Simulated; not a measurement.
# Si23BHO48 defect cell: relaxing the atoms and phonons, part 2 of 2

Aim: for Si23BHO48 defect cell, 2 runs in a chain (relaxing the atoms and phonons).

DFT PBE, scalar-relativistic, plane waves, PAW. Earlier steps stand in the parts before.

## 3. Phonons

It takes the final geometry of step 2.

Input file input.yaml:

```yaml
crystal:
  lattice:
    - [9.8316, 0.0, 0.0]
    - [-4.9158, 8.51441536, 0.0]
    - [0.0, 0.0, 10.8182]
  atoms:
    - { symbol: H, position: [0.063069471, -0.0019684693, 0.2540091576] }
    - { symbol: O, position: [0.1130772035, 0.940417222, 0.2848572591] }
    - { symbol: Si, position: [-0.0123708878, 0.7650950198, 0.3362376648] }
    - { symbol: B, position: [0.3148209833, 0.0288171529, 0.132717289] }
    - { symbol: O, position: [0.8398951679, 0.7764507526, 0.3908302722] }
    - { symbol: O, position: [0.0703706792, 0.2096622787, 0.4480590907] }
    - { symbol: O, position: [0.3587931187, 0.2866153628, 0.3835991775] }
    - { symbol: O, position: [0.2082224857, 0.075527279, 0.5618358906] }
    - { symbol: O, position: [0.4279644044, 0.1272513207, 0.2151430412] }
    - { symbol: Si, position: [0.2378954671, 0.2376953303, 0.4994441652] }
    - { symbol: O, position: [0.229836699, 0.0769013894, 0.0603939105] }
    - { symbol: O, position: [0.9374342206, 0.1232545236, 0.23023374] }
    - { symbol: O, position: [0.0668146329, 0.7121117459, 0.4437003757] }
    - { symbol: Si, position: [0.493365493, 0.2553497699, 0.3256024542] }
    - { symbol: Si, position: [-0.0004531024, 0.2632141473, 0.3346524085] }
    - { symbol: O, position: [0.9287991034, 0.6358682956, 0.2255511278] }
    - { symbol: O, position: [0.3026205296, 0.8853285801, 0.1092833894] }
    - { symbol: O, position: [0.7949324706, 0.8574966092, 0.1118981695] }
    - { symbol: O, position: [0.2949189903, 0.3700509318, 0.1068480817] }
    - { symbol: Si, position: [0.2300269343, 0.7361407483, 0.5009354577] }
    - { symbol: O, position: [0.3582844614, 0.795434824, 0.3895796453] }
    - { symbol: O, position: [0.5626354068, 0.1962659125, 0.4380482415] }
    - { symbol: Si, position: [0.244364277, 0.2357421642, 0.0015303639] }
    - { symbol: Si, position: [0.7678238028, -0.0066415288, 0.1718213045] }
    - { symbol: Si, position: [0.2687014119, 0.0034629451, 0.6693137539] }
    - { symbol: Si, position: [0.7196649246, 0.7255325115, 0.5066209492] }
    - { symbol: O, position: [0.2947824083, 0.866531106, 0.6106368098] }
    - { symbol: O, position: [0.1313640309, 0.4272528698, 0.2743758102] }
    - { symbol: O, position: [0.7916976207, 0.8614924574, 0.6119607955] }
    - { symbol: O, position: [0.3062724646, 0.3756617054, 0.6035608891] }
    - { symbol: O, position: [0.6326799601, 0.4221017063, 0.2726437] }
    - { symbol: Si, position: [0.2663287039, 0.5040380615, 0.1681035087] }
    - { symbol: O, position: [0.6386463711, 0.9268797423, 0.2823646268] }
    - { symbol: O, position: [0.0765776361, 0.1960918274, 0.9414850833] }
    - { symbol: O, position: [0.8565243283, 0.2850053011, 0.3847938655] }
    - { symbol: Si, position: [0.2371891723, 0.7480142108, 0.0045938797] }
    - { symbol: Si, position: [0.7668512565, 0.4974154157, 0.1661473676] }
    - { symbol: Si, position: [0.731540095, 0.7293173002, -0.0003488974] }
    - { symbol: O, position: [0.0700791203, 0.7104034088, 0.945170041] }
    - { symbol: O, position: [0.1373589839, 0.9347034614, 0.7785061381] }
    - { symbol: O, position: [0.5543171761, 0.7009910044, 0.4542508599] }
    - { symbol: O, position: [0.6937547976, 0.5631983109, 0.5658850291] }
    - { symbol: O, position: [0.4353562997, 0.1371332054, 0.7261005461] }
    - { symbol: O, position: [0.7040868943, 0.5642133786, 0.0552239878] }
    - { symbol: Si, position: [0.7669329402, 0.0003447649, 0.6686804788] }
    - { symbol: O, position: [0.8600940463, 0.7919750988, 0.8883019756] }
    - { symbol: Si, position: [0.4957029924, 0.7649324341, 0.3386752688] }
    - { symbol: O, position: [0.7032332706, 0.0682423354, 0.5596060281] }
    - { symbol: O, position: [0.9349376156, 0.134663962, 0.7225588785] }
    - { symbol: O, position: [0.3764003692, 0.3017775725, 0.892864818] }
    - { symbol: O, position: [0.7111317072, 0.0683674791, 0.064086323] }
    - { symbol: O, position: [0.1999970798, 0.5710661791, 0.5598349779] }
    - { symbol: O, position: [0.4310790144, 0.6337122061, 0.2297569898] }
    - { symbol: O, position: [0.9363916762, 0.6390620087, 0.7214695707] }
    - { symbol: O, position: [0.2094524767, 0.58505581, 0.0653707251] }
    - { symbol: Si, position: [0.7284768057, 0.2291222179, 0.4966127934] }
    - { symbol: O, position: [0.5736007185, 0.1989193821, 0.9456140316] }
    - { symbol: Si, position: [0.0007017984, 0.7682145457, 0.8332927776] }
    - { symbol: Si, position: [0.2694500078, 0.5042631263, 0.6658542045] }
    - { symbol: Si, position: [0.770219326, 0.4995657591, 0.6676589677] }
    - { symbol: O, position: [0.802375133, 0.3654659987, 0.1092696812] }
    - { symbol: O, position: [0.3660665729, 0.802206327, 0.8933860298] }
    - { symbol: Si, position: [0.508030318, 0.2656607222, 0.8368804286] }
    - { symbol: Si, position: [0.7400660272, 0.2312911302, 0.0027032908] }
    - { symbol: Si, position: [0.0069825075, 0.2615359184, 0.8344935566] }
    - { symbol: O, position: [0.566869353, 0.7050983054, 0.9453478286] }
    - { symbol: O, position: [0.7958994196, 0.3656710335, 0.6021397504] }
    - { symbol: O, position: [0.1426589982, 0.4270596545, 0.7778741412] }
    - { symbol: O, position: [0.8713411463, 0.289545277, 0.8939850056] }
    - { symbol: O, position: [0.6499024163, 0.4286839397, 0.7834779494] }
    - { symbol: O, position: [0.6400962437, 0.9356182532, 0.7812616665] }
    - { symbol: O, position: [0.4316995396, 0.6435757568, 0.7242607961] }
    - { symbol: Si, position: [0.500371211, 0.7708691689, 0.8363091742] }
scf:
  occupations: { method: fixed }
output:
  stress: false
  eigenvalues: true
kpoints:
  mp_grid: { grid: [1, 1, 1] }
hamiltonian:
  xc: pbe
phonons:
  supercell: [1, 1, 1]
  displaced_sites: [0, 1]
  amplitude: 0.01
```

Started as:

```sh
$ dft run input.yaml --threads 8 --pin off --max-ram 16384MiB --backend cpu --events-out ev --progress --plain --runs-dir out
```

Log:

```text
Warning: RAYON_NUM_THREADS=8 ignored (pool sized by the plan → 8); use --threads N
Engine: dft, aarch64-unknown-linux-gnu
Pseudopotentials: kind: paw
Pseudopotential: H, paw, valence charge 1, recommended cutoff 420 eV (normal), H.paw
Pseudopotential: O, paw, valence charge 6, recommended cutoff 420 eV (normal), O.paw
Pseudopotential: Si, paw, valence charge 4, recommended cutoff 420 eV (normal), Si.paw
Pseudopotential: B, paw, valence charge 3, recommended cutoff 420 eV (normal), B.paw
Functional definition: PBE
  parameter kappa = 0.804
  parameter beta = 0.06672455060314922
  exchange = pbe_x(kappa = kappa, mu = beta*pi^2/3)
  correlation = pbe_c(beta = beta)
Crystal: 73 atoms, lattice volume = 905.595 Å³
Basis set: ecut = 420 eV, 17821 PW (Γ), exchange–correlation on 144×144×150 points (8 copies of the dense FFT grid, shifted against one another)
Bands: 265, of which v1, the nominal top of the filled ones, is band 192 counted from 1 (191 counted from 0)
Symmetry: 1 space group operations
k-points: 1
Non-local potential: H, projectors of the file, l = 0: 2, l = 1: 1
Non-local potential: O, projectors of the file, l = 0: 2, l = 1: 2, l = 2: 1
Non-local potential: Si, projectors of the file, l = 0: 2, l = 1: 2, l = 2: 2
Non-local potential: B, projectors of the file, l = 0: 2, l = 1: 2, l = 2: 1
PAW form: soft (Blöchl's): semilocal exchange-correlation on the pseudo side does not see the compensation charge
PAW one-centre angular grid: H, 110 points (default); XC on 64 Gauss nodes
PAW one-centre angular grid: O, 110 points (default); XC on 64 Gauss nodes
PAW one-centre angular grid: Si, 110 points (default); XC on 64 Gauss nodes
PAW one-centre angular grid: B, 110 points (default); XC on 64 Gauss nodes
Initial density: superposition of atomic densities (neutral atoms: chi_scale 0, normalization atom), corrected by the library's trained network
Initial wavefunctions: pseudopotential atomic-orbital guess
Functional: x = pbe(κ = 0.804, μ = 0.2195149727645171), c = pbe(β = 0.06672455060314922)
SCF iter   1: F=—  HF=-42111.938855 eV  |F-HF|=—  |Δ(HF+E_count)|=         —  Δρ=1.46e-3  dr2=1.20e-2  ethr=1.77e-3  ⟨swp⟩=5.0  Hψ=1055  notcnv=0  defer=71
preconditioner: auto → Resta (q_TF=auto, 2.365 Å⁻¹)  ε∞=3.1  [insulator: Δε(μ)=5.752 eV  Ē_g=16.821 eV  n_scr=212 (ndim 8)  ℏωp=24.2 eV  f_vac=0.105  ε∞_Penn≈3.1]
SCF iter   2: F=—  HF=-42111.950653 eV  |F-HF|=—  |Δ(HF+E_count)|=   1.18e-2  Δρ=6.78e-4  dr2=2.09e-3  ethr=3.13e-6  ⟨swp⟩=3.0  Hψ=452  notcnv=0  defer=71
SCF iter   3: F=—  HF=-42111.954529 eV  |F-HF|=—  |Δ(HF+E_count)|=   3.88e-3  Δρ=2.48e-4  dr2=4.50e-4  ethr=5.45e-7  ⟨swp⟩=2.0  Hψ=345  notcnv=0  defer=71
SCF iter   4: F=—  HF=-42111.954977 eV  |F-HF|=—  |Δ(HF+E_count)|=   4.48e-4  Δρ=6.10e-5  dr2=3.95e-5  ethr=1.17e-7  ⟨swp⟩=2.0  Hψ=384  notcnv=0  defer=71
SCF iter   5: F=—  HF=-42111.954837 eV  |F-HF|=—  |Δ(HF+E_count)|=   1.41e-4  Δρ=2.88e-5  dr2=6.75e-6  ethr=1.03e-8  ⟨swp⟩=2.0  Hψ=342  notcnv=0  defer=66
SCF iter   6: F=—  HF=-42111.954192 eV  |F-HF|=—  |Δ(HF+E_count)|=   6.45e-4  Δρ=1.18e-5  dr2=1.06e-6  ethr=1.76e-9  ⟨swp⟩=2.0  Hψ=387  notcnv=0  defer=66
SCF iter   7: F=—  HF=-42111.954192 eV  |F-HF|=—  |Δ(HF+E_count)|=   5.14e-7  Δρ=3.91e-6  dr2=1.18e-7  ethr=2.75e-10  ⟨swp⟩=2.0  Hψ=374  notcnv=0  defer=66
SCF iter   8: F=—  HF=-42111.954192 eV  |F-HF|=—  |Δ(HF+E_count)|=   8.46e-8  Δρ=1.30e-6  dr2=1.31e-8  ethr=3.08e-11  ⟨swp⟩=2.0  Hψ=355  notcnv=0  defer=66
SCF iter   9: F=—  HF=-42111.954192 eV  |F-HF|=—  |Δ(HF+E_count)|=   7.73e-9  Δρ=5.63e-7  dr2=2.21e-9  ethr=3.41e-12  ⟨swp⟩=3.0  Hψ=392  notcnv=0  defer=66
SCF iter  10: F=-42111.954192 eV  HF=-42111.954192 eV  |F-HF|=1.38e-10  |Δ(HF+E_count)|=  9.75e-10  Δρ=1.09e-7  dr2=1.13e-10  ethr=1.00e-12  ⟨swp⟩=16.0  Hψ=1843  notcnv=0
SCF 1 converged in 10 iterations: F = -42111.954192 eV  dr2 = 1.13e-10
[... 13 lines left out ...]
SCF 2 converged in 9 iterations: F = -42111.952790 eV  dr2 = 1.24e-11
[... 7 lines left out ...]
SCF 3 converged in 5 iterations: F = -42111.952753 eV  dr2 = 9.60e-11
[... 10 lines left out ...]
SCF 4 converged in 8 iterations: F = -42111.953375 eV  dr2 = 9.16e-11
[... 7 lines left out ...]
SCF 5 converged in 5 iterations: F = -42111.953550 eV  dr2 = 6.92e-11
[... 9 lines left out ...]
SCF 6 converged in 8 iterations: F = -42111.953922 eV  dr2 = 7.55e-11
[... 7 lines left out ...]
SCF 7 converged in 5 iterations: F = -42111.953832 eV  dr2 = 6.09e-11
[... 11 lines left out ...]
SCF 8 converged in 9 iterations: F = -42111.952465 eV  dr2 = 1.43e-11
[... 8 lines left out ...]
SCF 9 converged in 6 iterations: F = -42111.952408 eV  dr2 = 9.08e-12
[... 2 lines left out ...]
eigensolver tolerance schedule calibrated: the retry pair's looser diagonalisation under-reported the residual by θ = 0.57 (0.13/decade); ethr = c·dr2/N_el runs at the constant in force after the calibration composes with the one it found (an armed cap, an earlier calibration), c = 6.1e-2
[... 8 lines left out ...]
SCF 10 converged in 8 iterations: F = -42111.952335 eV  dr2 = 4.66e-11
[... 8 lines left out ...]
SCF 11 converged in 6 iterations: F = -42111.952184 eV  dr2 = 1.38e-11
[... 2 lines left out ...]
eigensolver tolerance schedule calibrated: the retry pair's looser diagonalisation under-reported the residual by θ = 0.48 (0.10/decade); ethr = c·dr2/N_el runs at the constant in force after the calibration composes with the one it found (an armed cap, an earlier calibration), c = 9.7e-2
[... 8 lines left out ...]
SCF 12 converged in 8 iterations: F = -42111.953575 eV  dr2 = 8.31e-11
[... 8 lines left out ...]
SCF 13 converged in 6 iterations: F = -42111.953533 eV  dr2 = 1.15e-11
SCF converged after 10 iterations
Free energy (F): -42111.954192 eV
Harris-Foulkes:  -42111.954192 eV  (|F-HF|=1.38e-10)
Internal energy: -42111.954192 eV  (E = F + TS)
E sigma→0 (E₀):  -42111.954192 eV
Fermi energy:    2.550976 eV
--- Per-component energies (eV) ---
  E_band       = -1646.050910
  E_kinetic    = 9660.171131
  E_local      = -23359.351510  (includes V_loc(G=0)·N_el)
  E_nonlocal   = 2870.543507
  E_hartree    = 8352.305993
  E_xc         = -4883.226030
  E_vxc        = -5686.695414  (∫ρ·V_xc dr)
  E_paw        = -19512.890348  (= ΣΔE_a)
  E_vpaw       = -1835.453759  (= ΣTr[D̂ρ^β])
  E_aug_tail   = 0.123087  (compensation charges beyond the density's cutoff)
  E_ewald      = -15239.630022
  E_smearing   = -0.000000  (= −TS)
  E_closure    = -0.000000  (closes the sum)
  Σ components = -42111.954192   (vs F -42111.954192, Δ=0.00e0)
--- Forces (eV/Å), atoms counted from 1 ---
  atom   1  H      0.00386905    -0.00869776     0.00403488
  atom   2  O      0.00094578     0.00535395     0.00245198
  atom   3  Si    -0.00175196     0.00108126     0.00053654
  atom   4  B      0.00642574    -0.00576118    -0.00067750
  atom   5  O     -0.00091021    -0.00046203     0.00003441
  atom   6  O     -0.00161005     0.00057833    -0.00151540
  atom   7  O     -0.00041851     0.00024516    -0.00082960
  atom   8  O     -0.00077689    -0.00058221     0.00032642
  atom   9  O     -0.00015580     0.00380579     0.00139095
  atom  10  Si     0.00102720     0.00139921     0.00191288
  atom  11  O     -0.00244510     0.00067118     0.00142242
  atom  12  O      0.00227362     0.00023766     0.00126795
  atom  13  O      0.00068268     0.00128547    -0.00030419
  atom  14  Si    -0.00101854     0.00097919     0.00026464
  atom  15  Si    -0.00163044     0.00064081     0.00018574
  atom  16  O     -0.00240393    -0.00050614    -0.00099736
  atom  17  O     -0.00103917    -0.00088129    -0.00162578
  atom  18  O      0.00034660     0.00113023    -0.00007040
  atom  19  O     -0.00053146    -0.00080033     0.00159516
  atom  20  Si     0.00120032    -0.00016355     0.00125407
  atom  21  O     -0.00074593     0.00056532    -0.00082226
  atom  22  O      0.00048262     0.00015180    -0.00022961
  atom  23  Si    -0.00033789     0.00249078    -0.00237968
  atom  24  Si    -0.00387373    -0.00091942     0.00046312
  atom  25  Si    -0.00083240     0.00094168    -0.00273715
  atom  26  Si     0.00055702     0.00008908    -0.00115440
  atom  27  O      0.00041994     0.00030437     0.00055376
  atom  28  O      0.00034667    -0.00168669     0.00020708
  atom  29  O      0.00005030    -0.00014783    -0.00029942
  atom  30  O      0.00016918    -0.00093589    -0.00087288
  atom  31  O      0.00016762     0.00108237    -0.00149099
  atom  32  Si    -0.00035884     0.00118894    -0.00042844
  atom  33  O      0.00128057     0.00021651    -0.00047331
  atom  34  O     -0.00022074    -0.00066691     0.00036702
  atom  35  O      0.00034312    -0.00077509    -0.00140154
  atom  36  Si     0.00017795     0.00080232     0.00161430
  atom  37  Si     0.00018608    -0.00262453    -0.00003467
  atom  38  Si    -0.00049857     0.00170238     0.00081452
  atom  39  O     -0.00027463    -0.00005597    -0.00068437
  atom  40  O      0.00069444     0.00030957     0.00044058
  atom  41  O     -0.00074869     0.00001666     0.00001669
  atom  42  O     -0.00003686    -0.00055646     0.00127040
  atom  43  O     -0.00052247     0.00006637     0.00045012
  atom  44  O     -0.00064957     0.00020449     0.00011232
  atom  45  Si    -0.00003518    -0.00019641    -0.00040203
  atom  46  O     -0.00015203     0.00039603     0.00028923
  atom  47  Si    -0.00146279    -0.00005236     0.00038964
  atom  48  O     -0.00001471    -0.00034504     0.00003950
  atom  49  O      0.00020948     0.00019072     0.00022548
  atom  50  O      0.00113152     0.00057677    -0.00093519
  atom  51  O     -0.00214755     0.00060562    -0.00116746
  atom  52  O     -0.00002185    -0.00088354    -0.00022763
  atom  53  O      0.00014931    -0.00057083    -0.00011232
  atom  54  O      0.00028931     0.00001578     0.00005816
  atom  55  O      0.00002470    -0.00021757    -0.00016376
  atom  56  Si    -0.00000288    -0.00071123     0.00035049
  atom  57  O      0.00027159     0.00014918     0.00011968
  atom  58  Si     0.00150426    -0.00032780    -0.00136666
  atom  59  Si     0.00029617    -0.00073589    -0.00061123
  atom  60  Si    -0.00041554     0.00025699    -0.00047330
  atom  61  O      0.00013877     0.00019690     0.00004935
  atom  62  O     -0.00005737     0.00010012     0.00052831
  atom  63  Si     0.00000315     0.00018117    -0.00081247
  atom  64  Si     0.00235335     0.00015768    -0.00003873
  atom  65  Si    -0.00036886     0.00041303    -0.00011301
  atom  66  O      0.00044966    -0.00023279     0.00038204
  atom  67  O      0.00018254     0.00062678    -0.00053151
  atom  68  O      0.00031158    -0.00027421     0.00033063
  atom  69  O     -0.00030332    -0.00011825     0.00029540
  atom  70  O      0.00047816    -0.00029097     0.00002382
  atom  71  O      0.00026057     0.00014058     0.00020250
  atom  72  O     -0.00032023    -0.00015212     0.00055534
  atom  73  Si    -0.00060400    -0.00021832    -0.00084281
  max |Σ_I F_I| component: 2.39e-6 eV/Å
--- Band table (eV) ---
[... 1 line left out ...]
--- Phonons: 12 displaced members + reference (amplitude 0.01 Å, Σ member SCF iterations 83) ---
  symmetry images taken by strict's conditions (phonons.symmetry_images: auto; settled by no image being taken that strict refuses)
  force constants formed among 2 of 73 sites (H 0, O 1); the other 71 at rest. The modes move the named sites alone.
  the frequencies, the zero-point energy and the sums are of the block with the acoustic sum rule laid on its rows. Row sums over every site: 4.3e-4 eV/Å² at the most
  transpose residual: 8.0e-3 eV/Å²
  largest component of a force at the reference: 8.7e-3 eV/Å on a named site, 6.4e-3 eV/Å on a site at rest
  frequencies among the named sites at Γ of the cell (cm⁻¹): 245.28 280.06 444.32 722.15 972.70 3601.99
  unstable modes among the named sites: 0
  frequencies as built, with no sum rule (cm⁻¹): 245.26 280.05 444.25 722.15 972.70 3601.98
  zero-point energy: 0.388473 eV/cell   skipped modes (ω ≤ 0): 0
  not written: the harmonic force-constant file, the file of eigenvectors (these modes' are written with the force constants), the density of states and the dispersion, which are of every site
```

Run time: 39 s. Hardware: 8 threads of Arm Neoverse V2, shared host; peak memory 1.1 GiB.

## 4. Summary of results

What follows sums up all 2 parts.

```
step  energy (eV)  gap on the mesh (eV)  time
   2   -42111.954                  5.76  60 s
```

| quantity | value |
| --- | --- |
| local modes (step 3) | 245, 280, 444, 722, 973, 3602 cm⁻¹ |

The modes of step 3 move 2 of the 73 atoms alone, the rest held, so they are local, harmonic estimates and the soft ones are least sound.

The gaps are Kohn-Sham values of a semilocal functional, not quasiparticle or optical gaps. Such gaps usually fall short of the measured ones.
